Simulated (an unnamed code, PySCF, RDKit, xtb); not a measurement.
# Which structure has the formula C2H5AlCl?, part 2 of 2

Only the formula C2H5AlCl is given (odd number of electrons). Aim: find the structure of lowest free energy at 298.15 K, then its properties.

xtb, the unnamed code and PySCF; isolated molecules. Earlier steps stand in the parts before.

## 12. c693b at CCSD(T)/def2-SVP

The input, input.yaml:

```yaml
crystal:
  periodic: [false, false, false]
  atoms:
    - {symbol: C, position_ang: [0.018886, 2.628016, 1.258319]}
    - {symbol: C, position_ang: [-0.719522, 2.664179, -0.073335]}
    - {symbol: Al, position_ang: [0.347047, 2.980209, -1.715731]}
    - {symbol: Cl, position_ang: [-0.760216, 3.004090, -3.536203]}
    - {symbol: H, position_ang: [0.540797, 3.576096, 1.463835]}
    - {symbol: H, position_ang: [-0.666492, 2.446758, 2.102656]}
    - {symbol: H, position_ang: [0.780125, 1.832178, 1.283805]}
    - {symbol: H, position_ang: [-1.259346, 1.717639, -0.265579]}
    - {symbol: H, position_ang: [-1.496860, 3.451552, -0.086459]}
basis:
  gaussian:
    orbitals: def2-SVP
scf:
  omitted_lower_state_checks: [cluster_reference]
magnetization:
  spin_polarized: true
  initial_magnetization: 1
correlation:
  method: ccsd_t
  frozen_orbitals: {Al: 5, H: 0, C: 1, Cl: 5}
```

Started as:

```
dft run input.yaml --threads 2 --pin off --max-ram 4350MiB --events-out events.jsonl --progress --plain --runs-dir runs
```

Output (excerpt; [...] marks lines left out):

```text
Warning: RAYON_NUM_THREADS=2 ignored (pool sized by the plan → 2); use --threads N
Functional definition: HF
  name "HF"
[...]
872 factors; integrals over basis functions are off by at most 1.5e-3 eV
[...]
mean field -21220.31496124 eV, -779.8321911794 hartree, gradient 3.0e-6 eV, S^2 0.756792; 0 other end points of the search recorded, 0 dependent functions left out
12 core orbitals not correlated: weight in the atoms' cores, before any rotation towards them, 1.000 or more for the frozen orbitals, at most 0.000 for the correlated occupied ones
reference -21220.31496124 eV, -779.8321911794 hartree; 12, 11 occupied and 65, 66 virtual orbitals, 872 factors
second order -12.63107334 eV of doubles, -0.00000000 eV of singles
cycle   1  -13.53392699 eV  change   -9.0e-1 eV  update   7.5e-2
[...]
cycle  10  -13.93060652 eV  change    2.7e-6 eV  update   1.7e-5
perturbative correction -0.37639475 eV, -0.0138322519 hartree
Total energy: -21234.62196251 eV, -780.3579637784 hartree
Checks for a lower state left out: cluster_reference
```

Wall time 11 s (2 threads of Arm Neoverse V1, shared host).

## 13. Putting it together

Energies in kcal/mol from c850b; G adds the thermal terms to the CCSD(T)/def2-SVP + MP2/def2-TZVPP - MP2/def2-SVP energy. The columns left of the relaxed level are at the tight-binding geometries.

```
label                SMILES     spin  GFN2-xTB  HF/STO-3G  r2SCAN-D4/def2-SVP  PBE0-D3(BJ)/def2-SVP  HF/def2-SVP  MP2/def2-SVP  CCSD(T)/def2-SVP + MP2/def2-TZVPP - MP2/def2-SVP    G  share at equilibrium     T1
c850b  [CH2][Al]([CH3])[Cl]  doublet       0.0        0.0                 0.0                   0.0          0.0           0.0                                               0.0  0.0                64.0 %  0.010
c693c        C[CH2][Al][Cl]  doublet     -19.1       15.3                -1.8                  -6.3          3.7          -6.2                                              -2.8  0.5                27.0 %  0.012
c693b        C[CH2][Al][Cl]  doublet     -19.8       15.2                -1.7                  -6.2          3.5          -6.0                                              -2.7  1.2                 9.0 %  0.012
```

Lowest found: c850b, `[CH2][Al]([CH3])[Cl]`, a doublet of point group Cs. Bond lengths: C1–Al3 1.922 Å, C2–Al3 1.943 Å, Al3–Cl4 2.119 Å, C1–H5 1.099 Å, C1–H6 1.098 Å, C2–H7 1.103 Å, C2–H8 1.101 Å, C2–H9 1.103 Å. Some angles: C1–Al3–C2 125.5°, C1–Al3–Cl4 116.3°, C2–Al3–Cl4 118.2°, Al3–C1–H5 124.0°, Al3–C1–H6 123.8°, Al3–C2–H7 110.8°, Al3–C2–H8 112.6°, Al3–C2–H9 110.8°, H5–C1–H6 112.2°, H7–C2–H8 108.0°.

```xyz
9

C     0.1988    1.3512    1.6446
C     0.5500   -2.0645    1.7624
Al    0.1025   -0.4020    0.8624
Cl   -0.5493   -0.4965   -1.1513
H     0.5199    1.5458    2.6772
H    -0.0612    2.2744    1.1097
H    -0.3154   -2.7478    1.7770
H     0.8762   -1.9072    2.8024
H     1.3571   -2.5940    1.2292
```

## 14. Density, orbitals and dipole (PBE0/def2-TZVPD)

The input, input.yaml:

```yaml
crystal:
  periodic: [false, false, false]
  atoms:
    - {symbol: C, position_ang: [0.198774, 1.351247, 1.644559]}
    - {symbol: C, position_ang: [0.550028, -2.064464, 1.762392]}
    - {symbol: Al, position_ang: [0.102504, -0.401959, 0.862359]}
    - {symbol: Cl, position_ang: [-0.549259, -0.496491, -1.151251]}
    - {symbol: H, position_ang: [0.519947, 1.545834, 2.677236]}
    - {symbol: H, position_ang: [-0.061176, 2.274443, 1.109662]}
    - {symbol: H, position_ang: [-0.315412, -2.747753, 1.776989]}
    - {symbol: H, position_ang: [0.876197, -1.907157, 2.802359]}
    - {symbol: H, position_ang: [1.357114, -2.594045, 1.229226]}
basis:
  gaussian:
    orbitals: def2-TZVPD
hamiltonian:
  xc: {name: PBE0}
output: {forces: true, orbitals: {seedname: orbitals}}
magnetization:
  spin_polarized: true
  initial_magnetization: 1
```

Started as:

```
dft run input.yaml --threads 2 --pin off --max-ram 4350MiB --events-out events.jsonl --progress --plain --runs-dir runs
```

Output (excerpt; [...] marks lines left out):

```text
Warning: RAYON_NUM_THREADS=2 ignored (pool sized by the plan → 2); use --threads N
Functional definition: PBE0
  name "PBE0"
[...]
1205 factors; their error is unknown
[...]
mean field -21267.41564586 eV, -781.5631094131 hartree, gradient 2.2e-5 eV, S^2 0.753981; 0 other end points of the search recorded, 0 dependent functions left out
[...]
reference -21267.41569268 eV, -781.5631111337 hartree; 24, 23 occupied and 184, 185 virtual orbitals, 1205 factors
[...]
Atom 4 at     0.519947     1.545834     2.677236 Å, force    -0.095692    -0.057218    -0.307182 eV/Å
Atom 5 at    -0.061176     2.274443     1.109662 Å, force     0.079163    -0.274990     0.164780 eV/Å
Atom 6 at    -0.315412    -2.747753     1.776989 Å, force     0.213085     0.169001    -0.002330 eV/Å
Atom 7 at     0.876197    -1.907157     2.802359 Å, force    -0.083529    -0.033419    -0.264275 eV/Å
Atom 8 at     1.357114    -2.594045     1.229226 Å, force    -0.198310     0.131409     0.132342 eV/Å
Dipole moment:     0.137042     0.039461     0.428946 e Å
```

Wall time 11 s (2 threads of Arm Neoverse V1, shared host); peak memory 0.64 GiB.

## 15. Frequencies after a tight-binding relaxation (GFN2-xTB)

The input, start.xyz:

```xyz
9
c850b
C      0.198774     1.351247     1.644559
C      0.550028    -2.064464     1.762392
Al     0.102504    -0.401959     0.862359
Cl    -0.549259    -0.496491    -1.151251
H      0.519947     1.545834     2.677236
H     -0.061176     2.274443     1.109662
H     -0.315412    -2.747753     1.776989
H      0.876197    -1.907157     2.802359
H      1.357114    -2.594045     1.229226
```

Started as:

```
xtb start.xyz --gfn 2 --ohess tight --uhf 1
```

Output (excerpt; [...] marks lines left out):

```text
[...]
         ::                     SUMMARY                     ::
         :::::::::::::::::::::::::::::::::::::::::::::::::::::
         :: total energy             -12.412490426996 Eh    ::
         :: gradient norm              0.000324327867 Eh/a0 ::
         :: HOMO-LUMO gap              3.683555616458 eV    ::
         ::.................................................::
         :: SCC energy               -12.530288398323 Eh    ::
         :: -> isotropic ES            0.032779429012 Eh    ::
         :: -> anisotropic ES          0.001360953891 Eh    ::
         :: -> anisotropic XC          0.000848495699 Eh    ::
         :: -> dispersion             -0.004186415781 Eh    ::
         :: repulsion energy           0.117797971327 Eh    ::
         :: add. restraining           0.000000000000 Eh    ::
         :: total charge              -0.000000000000 e     ::
         :::::::::::::::::::::::::::::::::::::::::::::::::::::
[...]
          | TOTAL ENERGY              -12.412490427080 Eh   |
          | TOTAL ENTHALPY            -12.347068991930 Eh   |
          | TOTAL FREE ENERGY         -12.387466127989 Eh   |
          | GRADIENT NORM               0.000323976123 Eh/α |
[...]
```

## 16. The cation at the same geometry (PBE0/def2-TZVPD)

Changes to input.yaml since step 14:

```diff
@@ -15,7 +15,4 @@
     orbitals: def2-TZVPD
+total_charge: 1
 hamiltonian:
   xc: {name: PBE0}
-output: {forces: true, orbitals: {seedname: orbitals}}
-magnetization:
-  spin_polarized: true
-  initial_magnetization: 1
```

Started as:

```
dft run input.yaml --threads 2 --pin off --max-ram 4350MiB --events-out events.jsonl --progress --plain --runs-dir runs
```

Output (excerpt; [...] marks lines left out):

```text
Warning: RAYON_NUM_THREADS=2 ignored (pool sized by the plan → 2); use --threads N
Functional definition: PBE0
  name "PBE0"
[...]
1205 factors; their error is unknown
[...]
mean field -21257.66842251 eV, -781.2049055621 hartree, gradient 1.2e-5 eV, S^2 0.000000; 3 other end points of the search recorded, 0 dependent functions left out
reference -21257.66846366 eV, -781.2049070742 hartree; 23, 23 occupied and 185, 185 virtual orbitals, 1205 factors
Total energy: -21257.66846366 eV, -781.2049070742 hartree
```

Run time: 8.7 s. Hardware: 2 threads of Arm Neoverse V1, shared host.

Difference from the parent: 9.75 eV. Only this spin of the product was run; a higher spin can lie lower.

## 17. The anion at the same geometry (PBE0/def2-TZVPD)

Changes to input.yaml since step 16:

```diff
@@ -13,6 +13,5 @@
 basis:
-  gaussian:
-    orbitals: def2-TZVPD
-total_charge: 1
-hamiltonian:
-  xc: {name: PBE0}
+  gaussian: {orbitals: def2-TZVPD}
+hamiltonian: {xc: pbe0}
+total_charge: -1
+scf: {lower_state_search: off}
```

Started as:

```
dft run input.yaml --threads 2 --pin off --max-ram 4350MiB --events-out events.jsonl --progress --plain --runs-dir runs
```

Output (excerpt; [...] marks lines left out):

```text
Warning: RAYON_NUM_THREADS=2 ignored (pool sized by the plan → 2); use --threads N
Functional definition: PBE0
  name "PBE0"
[...]
1205 factors; their error is unknown
[...]
mean field -21268.68501376 eV, -781.6097578233 hartree, gradient 7.9e-6 eV, S^2 0.000000; 0 other end points of the search recorded, 0 dependent functions left out
reference -21268.68506068 eV, -781.6097595475 hartree; 24, 24 occupied and 184, 184 virtual orbitals, 1205 factors
Total energy: -21268.68506068 eV, -781.6097595475 hartree
Checks for a lower state left out: stability, starts, cluster_reference, orbital_swaps, neighbouring_geometries, increment
```

Wall time 3 s (2 threads of Arm Neoverse V1, shared host).

Parent less the species with the added electron: 1.27 eV.

## 18. The quartet at the same geometry (PBE0/def2-TZVPD)

Changes to input.yaml since step 17:

```diff
@@ -14,4 +14,3 @@
   gaussian: {orbitals: def2-TZVPD}
+magnetization: {spin_polarized: true, initial_magnetization: 3}
 hamiltonian: {xc: pbe0}
-total_charge: -1
-scf: {lower_state_search: off}
```

Started as:

```
dft run input.yaml --threads 2 --pin off --max-ram 4350MiB --events-out events.jsonl --progress --plain --runs-dir runs
```

Output (excerpt; [...] marks lines left out):

```text
Warning: RAYON_NUM_THREADS=2 ignored (pool sized by the plan → 2); use --threads N
Functional definition: PBE0
  name "PBE0"
[...]
1205 factors; their error is unknown
[...]
mean field -21261.36128346 eV, -781.3406156990 hartree, gradient 1.8e-5 eV, S^2 3.761458; 5 other end points of the search recorded, 0 dependent functions left out
reference -21261.36133136 eV, -781.3406174592 hartree; 25, 22 occupied and 183, 186 virtual orbitals, 1205 factors
Total energy: -21261.36133136 eV, -781.3406174592 hartree
```

Wall time 63 s (2 threads of Arm Neoverse V1, shared host); peak memory 0.89 GiB.

It lies 6.05 eV above the doublet.

## 19. Stability of the SCF solution (PBE0/def2-SVP)

The input, calc.py:

```python
from pyscf import gto, dft

molecule = gto.M(
    atom='''
C      0.198774     1.351247     1.644559
C      0.550028    -2.064464     1.762392
Al     0.102504    -0.401959     0.862359
Cl    -0.549259    -0.496491    -1.151251
H      0.519947     1.545834     2.677236
H     -0.061176     2.274443     1.109662
H     -0.315412    -2.747753     1.776989
H      0.876197    -1.907157     2.802359
H      1.357114    -2.594045     1.229226
''',
    charge=0,
    basis='def2-svp',
    max_memory=3100,
    verbose=3,
    spin=1,
)

mf = dft.UKS(molecule, xc='pbe0')
mf = mf.density_fit(auxbasis='def2-universal-jkfit')
mf.max_cycle = 100
mf.grids.level = 3
mf.kernel()
if not mf.converged:
    mf = mf.newton().run(mf.mo_coeff, mf.mo_occ)

etot = mf.e_tot
print('E = %.10f Eh' % etot)
mo_i, mo_e, stable_i, stable_e = mf.stability(internal=True, external=True, return_status=True)
print('stable: internal', stable_i, 'external', stable_e)
```

Started as:

```
OMP_NUM_THREADS=2 python calc.py
```

Output:

```text
WARN: HOMO -0.230936292870519 >= LUMO -0.230936292870518

converged SCF energy = -781.232246211396  <S^2> = 0.75332331  2S+1 = 2.0033206
E = -781.2322462114 Eh
<class 'pyscf.df.df_jk.DFUKS'> wavefunction is stable in the internal stability analysis
<class 'pyscf.df.df_jk.DFUKS'> wavefunction is stable in the real -> complex stability analysis
<class 'pyscf.df.df_jk.DFUKS'> wavefunction has an UHF/UKS -> GHF/GKS instability
stable: internal True external False
```

The stability test raises a flag; for an open shell a flag towards a general spinor solution can be the free rotation of the spin.

## 20. Summary of results

The summary covers parts 1 to 2.

```
                                                       quantity                                                                                value
                                         lowest structure found                                                    [CH2][Al]([CH3])[Cl], doublet, Cs
                                                  next finalist                                    C[CH2][Al][Cl], doublet, 0.5 kcal/mol higher in G
                      share at equilibrium, among the finalists                                                                               64.0 %
                                                         funnel  57 starts, 34 minima at GFN2-xTB, 14 screening runs, 1 rescued, 6 relaxed, 3 ranked
harmonic wavenumbers, lowest and highest (PBE0-D3(BJ)/def2-SVP)                                                                     35 and 3228 cm⁻¹
                            rotational constants, same geometry                                                          0.1751, 0.1034, 0.0658 cm⁻¹
                                dipole moment (PBE0/def2-TZVPD)                                                                               2.17 D
           HOMO energy (highest over α and β) (PBE0/def2-TZVPD)                                                                             -7.37 eV
            LUMO energy (lowest over α and β) (PBE0/def2-TZVPD)                                                                             -2.91 eV
             vertical ionisation energy (to the singlet cation)                                                                              9.75 eV
                                     vertical electron affinity                                                                              1.27 eV
                                  vertical quartet less doublet                                                                             +6.05 eV
```

In words: The lowest structure found is `[CH2][Al]([CH3])[Cl]`. Its margin of 0.5 kcal/mol is inside the likely error of CCSD(T)/def2-SVP + MP2/def2-TZVPP - MP2/def2-SVP with harmonic terms (about 1.5 kcal/mol), so the order of the first two is not settled. The thermal terms turn the order: in electronic energy alone `C[CH2][Al][Cl]` is lowest. With modes this soft, harmonic terms can't settle so small a difference. HF/STO-3G and HF/def2-SVP already put its bonding pattern lowest among the structures in one piece; GFN2-xTB favours the doublet [Cl][AlH]1[CH2][CH2]1 ‡ (c824c, not a finalist); r2SCAN-D4/def2-SVP, PBE0-D3(BJ)/def2-SVP and MP2/def2-SVP favour the doublet C[CH2][Al][Cl]. The stability test raises a flag; for an open shell a flag towards a general spinor solution can be the free rotation of the spin. Lowest found is not proven lowest: the search is finite, and each finalist counts with one conformer. Patterns outside the rules of the enumeration were met only by chance.

‡ marks the bonded skeleton alone, with all bonds drawn single: no Lewis structure was assigned that passes a check against the bond lengths.
